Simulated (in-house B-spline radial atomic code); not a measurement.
**Lv⁺: excited configurations**

Aim: the energies of several excited configurations of Lv⁺ above a reference configuration, each from its own self-consistent run.

Program: in-house B-spline radial atomic code version 1. Level of theory: Dirac-Hartree-Fock, average of configuration, Fermi nucleus, basis-set limit. These are calculated values, not measurements, unless marked.

## 1. Starting point

| Quantity | Value |
| --- | --- |
| element | livermorium (Z = 116) |
| charge | +1 |
| electrons | 115 |
| configuration | [Rn] 5f14 6d10 7s2 7p3 |
| Hamiltonian | Dirac-Coulomb |
| nucleus | Fermi, rms radius 6.123 fm |

Outer shells as boxes (Hund's rule):

[Rn] 5f14 6d10 7s2 7p3
```
[Rn] core
5f [↑↓][↑↓][↑↓][↑↓][↑↓][↑↓][↑↓]
6d [↑↓][↑↓][↑↓][↑↓][↑↓]
7s [↑↓]
7p [↑ ][↑ ][↑ ]
```

The boxes draw the filling by Hund's rule, which heavy ions in jj coupling don't follow; these runs average over all states of the configuration.

The configuration is taken from the isoelectronic series, and need not be the lowest at this charge.

Input settings:

```ini
Z = 116
electrons = 115.0
configuration = [Rn] 5f14 6d10 7s2 7p3
hamiltonian = dirac
method = hf
spin_polarised = False
nucleus = fermi
rms_radius = 6.122588435307758
mass_number = 293
atomic_mass = 293.204583
speed_of_light = 137.035999084
```

This reference run was done before. Its total energy is -52206.050686 hartree, and its levels are (the highest eight at most):

```csv
orbital,occupation,energy (eV),<r> (bohr)
5f5/2,6,-155.05,0.6349
5f7/2,8,-146.26,0.6493
6p3/2,4,-106.28,1.114
6d3/2,4,-44.796,1.352
6d5/2,6,-39.028,1.439
7s1/2,2,-34.616,1.966
7p1/2,1,-22.190,2.271
7p3/2,2,-13.745,3.046
```

## 2. [Xe] 4f14 5d9 5f14 6s2 6p6 6d10 7s2 7p3 11p1

The settings differ from step 1 so:

```diff
@@ -2,3 +2,3 @@
 electrons = 115.0
-configuration = [Rn] 5f14 6d10 7s2 7p3
+configuration = [Xe] 4f14 5d9 5f14 6s2 6p6 6d10 7s2 7p3 11p1
 hamiltonian = dirac
```

Main fields of the result record, rounded:

```text
{
  "status": "converged",
  "scf [iteration, energy, orbital gradient]": [
    [1, -52180.0883591, 4.78],
    [2, -52191.4450692, 0.381],
    [3, -52191.9346598, 0.153],
    [4, -52191.9992281, 0.0632],
    [5, -52192.0087109, 0.0122],
    [6, -52192.0094669, 0.00102],
    [7, -52192.0094757, 5.26e-05],
    [8, -52192.0094759, 2.24e-05],
    [9, -52192.0094759, 5.1e-06],
    [10, -52192.0094759, 7.18e-07]
  ],
  "energy [hartree]": {"total": -52192.0094759, "kinetic": 77741.6274679, "nuclear": -147413.821444, "coulomb": 18200.3723692, "exact_exchange": -720.187869292},
  "breit [hartree]": {"gaunt": 102.2887, "retardation": -10.19424, "frequency_dependence": -2.972213},
  "qed [hartree]": {"uehling": -40.73103, "wichmann_kroll": 2.615613},
  "recoil [hartree]": 0.04423046,
  "orbitals [hartree, bohr; first row names the columns]": [
    ["name", "occ", "eps", "<r>"],
    ["1s1/2", 2.0, -7796.7533, 0.0091518],
    ["2s1/2", 2.0, -1623.263, 0.037476],
    ["2p1/2", 2.0, -1584.8385, 0.028698],
    ["2p3/2", 4.0, -1095.1655, 0.042824],
    ["3s1/2", 2.0, -444.14849, 0.1],
    ["3p1/2", 2.0, -424.75748, 0.092041],
    ["3p3/2", 4.0, -304.8354, 0.11714],
    ["3d3/2", 4.0, -274.02956, 0.099758],
    ["3d5/2", 6.0, -254.64079, 0.10643],
    ["4s1/2", 2.0, -132.55201, 0.21482],
    ["4p1/2", 2.0, -122.80846, 0.20993],
    ["4p3/2", 4.0, -87.937547, 0.25445],
    ["4d3/2", 4.0, -72.668479, 0.24583],
    ["4d5/2", 6.0, -67.246788, 0.25748],
    ["5s1/2", 2.0, -37.604894, 0.42407],
    ["5p1/2", 2.0, -33.049692, 0.42926],
    ["5p3/2", 4.0, -22.826656, 0.51313],
    ["4f5/2", 6.0, -47.313324, 0.23619],
    ["4f7/2", 8.0, -45.718606, 0.24155],
    ["5d3/2", 3.6, -16.152065, 0.54053],
    ["5d5/2", 5.4, -14.71026, 0.56472],
    ["5f5/2", 6.0, -6.4796018, 0.62797],
    ["5f7/2", 8.0, -6.1489537, 0.64172],
    ["6s1/2", 2.0, -8.7992805, 0.8445],
    ["6p1/2", 2.0, -6.9824329, 0.88957],
    ["6p3/2", 4.0, -4.4873307, 1.0951],
    ["6d3/2", 4.0, -2.153976, 1.3032],
    ["6d5/2", 6.0, -1.9222095, 1.3811],
    ["7s1/2", 2.0, -1.6663839, 1.8813],
    ["7p1/2", 1.0, -1.1742731, 2.1252],
    ["7p3/2", 2.0, -0.79583633, 2.7363],
    ["11p1/2", 0.33333, -0.05672555, 26.114],
    ["11p3/2", 0.66667, -0.052308833, 28.368]
  ],
  "sum_r [bohr^k]": {"-1": 1272.109, "1": 87.93828, "2": 924.1924},
  "energy_minus_base [hartree]": 14.04121
}
```

Run time: 6.2 s. Hardware: 1 thread, shared host.

energy_minus_base is the energy less that of the reference run.

## 3. Run with [Rn] 5f13 6d10 7s2 7p3 10g1

The settings differ from step 2 so:

```diff
@@ -2,3 +2,3 @@
 electrons = 115.0
-configuration = [Xe] 4f14 5d9 5f14 6s2 6p6 6d10 7s2 7p3 11p1
+configuration = [Rn] 5f13 6d10 7s2 7p3 10g1
 hamiltonian = dirac
```

Results of the run:

```text
{
  "status": "converged",
  "scf [iteration, energy, orbital gradient]": [
    [1, -52188.8840562, 4.78],
    [2, -52200.2404333, 0.373],
    [3, -52200.7699502, 0.148],
    [4, -52200.8366683, 0.0614],
    [5, -52200.8457665, 0.0126],
    [6, -52200.8465759, 0.00122],
    [7, -52200.8465859, 3.96e-05],
    [8, -52200.846586, 1.3e-05],
    [9, -52200.846586, 2.44e-06],
    [10, -52200.846586, 3.14e-07]
  ],
  "energy [hartree]": {"total": -52200.846586, "kinetic": 77751.5057106, "nuclear": -147438.996126, "coulomb": 18207.8526657, "exact_exchange": -721.208836746},
  "breit [hartree]": {"gaunt": 102.3217, "retardation": -10.19957, "frequency_dependence": -2.972556},
  "qed [hartree]": {"uehling": -40.73003, "wichmann_kroll": 2.61555},
  "recoil [hartree]": 0.04421495,
  "orbitals [hartree, bohr; first row names the columns]": [
    ["name", "occ", "eps", "<r>"],
    ["1s1/2", 2.0, -7796.5289, 0.0091518],
    ["2s1/2", 2.0, -1623.0644, 0.037476],
    ["2p1/2", 2.0, -1584.6301, 0.028699],
    ["2p3/2", 4.0, -1094.9777, 0.042825],
    ["3s1/2", 2.0, -444.03466, 0.10001],
    ["3p1/2", 2.0, -424.63579, 0.092046],
    ["3p3/2", 4.0, -304.72912, 0.11715],
    ["3d3/2", 4.0, -273.91242, 0.099762],
    ["3d5/2", 6.0, -254.52911, 0.10643],
    ["4s1/2", 2.0, -132.46968, 0.21483],
    ["4p1/2", 2.0, -122.7276, 0.20993],
    ["4p3/2", 4.0, -87.85606, 0.25447],
    ["4d3/2", 4.0, -72.593348, 0.24561],
    ["4d5/2", 6.0, -67.172416, 0.25723],
    ["5s1/2", 2.0, -37.577828, 0.42437],
    ["5p1/2", 2.0, -33.038121, 0.42963],
    ["5p3/2", 4.0, -22.837769, 0.51351],
    ["4f5/2", 6.0, -47.226582, 0.23648],
    ["4f7/2", 8.0, -45.632209, 0.24186],
    ["5d3/2", 4.0, -16.098362, 0.53845],
    ["5d5/2", 6.0, -14.65777, 0.56243],
    ["6s1/2", 2.0, -8.8096145, 0.8453],
    ["6p1/2", 2.0, -6.9943114, 0.89053],
    ["6p3/2", 4.0, -4.5062739, 1.0964],
    ["5f5/2", 5.5714, -6.4902563, 0.62865],
    ["5f7/2", 7.4286, -6.1620261, 0.64246],
    ["6d3/2", 4.0, -2.1764702, 1.3075],
    ["6d5/2", 6.0, -1.9455701, 1.3857],
    ["7s1/2", 2.0, -1.6924507, 1.8824],
    ["7p1/2", 1.0, -1.2005171, 2.1266],
    ["7p3/2", 2.0, -0.82192154, 2.7376],
    ["10g7/2", 0.44444, -0.020016789, 69.924],
    ["10g9/2", 0.55556, -0.020019204, 69.913]
  ],
  "sum_r [bohr^k]": {"-1": 1272.326, "1": 130.21, "2": 5573.887},
  "energy_minus_base [hartree]": 5.20409989
}
```

It took 14 s on 1 thread, shared host.

Radial density 4πr²n(r) and radial functions P(r) = rR(r):

```csv
r (bohr),4πr²n,5f7/2,7p3/2,10g9/2
0.00260,186.7,0.0000,0.0074,0.0000
0.00475,221.3,0.0000,0.0194,0.0000
0.00867,197.0,0.0004,0.0450,0.0000
0.0158,187.8,0.0033,0.0827,0.0000
0.0290,236.9,0.0247,0.0854,0.0000
0.0529,198.2,0.1415,-0.0374,0.0000
0.0967,232.9,0.5171,-0.1118,0.0000
0.177,185.7,0.8001,0.1566,0.0000
0.323,93.65,-0.3389,-0.1198,0.0001
0.590,67.09,-1.4088,0.0163,0.0003
1.08,23.52,-0.5340,0.2601,0.0006
1.97,5.905,-0.0362,-0.6185,0.0023
3.60,0.5973,-0.0003,-0.4734,0.0155
6.58,0.008609,0.0000,-0.0441,0.0680
12.0,7.189e-07,0.0000,-0.0002,0.0007
22.0,0.001247,0.0000,0.0000,0.0354
40.1,0.009468,0.0000,0.0000,-0.0973
73.3,0.01689,0.0000,0.0000,-0.1300
134,1.507e-05,0.0000,0.0000,-0.0039
245,3.315e-15,0.0000,0.0000,0.0000
```

Clear maxima of the radial density (full grid of the record): 0.0047, 0.029, 0.097, 0.18, 16, 73 bohr.

X-ray form factor of the spherical density:

```csv
sinθ/λ (1/Å),f (electrons)
0,115.000
0.1,109.142
0.2,98.874
0.3,88.386
0.4,79.227
0.6,64.960
0.8,54.588
1,46.772
1.4,36.202
1.8,29.306
2.5,20.600
4,12.543
6,8.085
```

## 4. [Rn] 5f14 6d10 7s1 7p3 9s1

The settings differ from step 3 so:

```diff
@@ -2,3 +2,3 @@
 electrons = 115.0
-configuration = [Rn] 5f13 6d10 7s2 7p3 10g1
+configuration = [Rn] 5f14 6d10 7s1 7p3 9s1
 hamiltonian = dirac
```

Results of the run:

```text
{
  "status": "converged",
  "scf [iteration, energy, orbital gradient]": [
    [1, -52193.4710732, 4.78],
    [2, -52204.3023967, 0.398],
    [3, -52204.9026049, 0.148],
    [4, -52204.9615726, 0.0608],
    [5, -52204.9696328, 0.0115],
    [6, -52204.9703242, 0.00124],
    [7, -52204.9703346, 0.000167],
    [8, -52204.9703351, 8.9e-05],
    [9, -52204.9703351, 1.01e-05],
    [10, -52204.9703351, 2.39e-06],
    [11, -52204.9703351, 5.05e-07]
  ],
  "energy [hartree]": {"total": -52204.9703352, "kinetic": 77750.7013147, "nuclear": -147500.758408, "coulomb": 18267.6275342, "exact_exchange": -722.540776016},
  "breit [hartree]": {"gaunt": 102.3051, "retardation": -10.19718, "frequency_dependence": -2.971966},
  "qed [hartree]": {"uehling": -40.725, "wichmann_kroll": 2.61525},
  "recoil [hartree]": 0.04421154,
  "orbitals [hartree, bohr; first row names the columns]": [
    ["name", "occ", "eps", "<r>"],
    ["1s1/2", 2.0, -7795.961, 0.0091518],
    ["2s1/2", 2.0, -1622.4587, 0.037476],
    ["2p1/2", 2.0, -1584.0355, 0.028698],
    ["2p3/2", 4.0, -1094.3672, 0.042825],
    ["3s1/2", 2.0, -443.39203, 0.10001],
    ["3p1/2", 2.0, -423.99815, 0.092045],
    ["3p3/2", 4.0, -304.08903, 0.11715],
    ["3d3/2", 4.0, -273.27606, 0.099762],
    ["3d5/2", 6.0, -253.89086, 0.10643],
    ["4s1/2", 2.0, -131.84099, 0.21485],
    ["4p1/2", 2.0, -122.10096, 0.20995],
    ["4p3/2", 4.0, -87.23859, 0.25451],
    ["4d3/2", 4.0, -71.975711, 0.24566],
    ["4d5/2", 6.0, -66.55669, 0.25729],
    ["5s1/2", 2.0, -36.998537, 0.42487],
    ["5p1/2", 2.0, -32.469272, 0.43019],
    ["5p3/2", 4.0, -22.306825, 0.51466],
    ["4f5/2", 6.0, -46.610514, 0.23631],
    ["4f7/2", 8.0, -45.016815, 0.24169],
    ["5d3/2", 4.0, -15.596788, 0.54032],
    ["5d5/2", 6.0, -14.166434, 0.56465],
    ["6s1/2", 2.0, -8.4108846, 0.85342],
    ["6p1/2", 2.0, -6.6241992, 0.89897],
    ["6p3/2", 4.0, -4.2028411, 1.1095],
    ["5f5/2", 6.0, -6.0024788, 0.63485],
    ["5f7/2", 8.0, -5.679201, 0.64928],
    ["6d3/2", 4.0, -1.9347173, 1.338],
    ["6d5/2", 6.0, -1.7182611, 1.4203],
    ["7s1/2", 1.0, -1.5479087, 1.925],
    ["7p1/2", 1.0, -1.025782, 2.1988],
    ["7p3/2", 2.0, -0.68743945, 2.8438],
    ["9s1/2", 1.0, -0.16383695, 9.683]
  ],
  "sum_r [bohr^k]": {"-1": 1272.858, "1": 69.58981, "2": 177.0475},
  "energy_minus_base [hartree]": 1.08035074
}
```

It took 3.2 s on 1 thread, shared host.

(Part 1 of 2 ends here.)
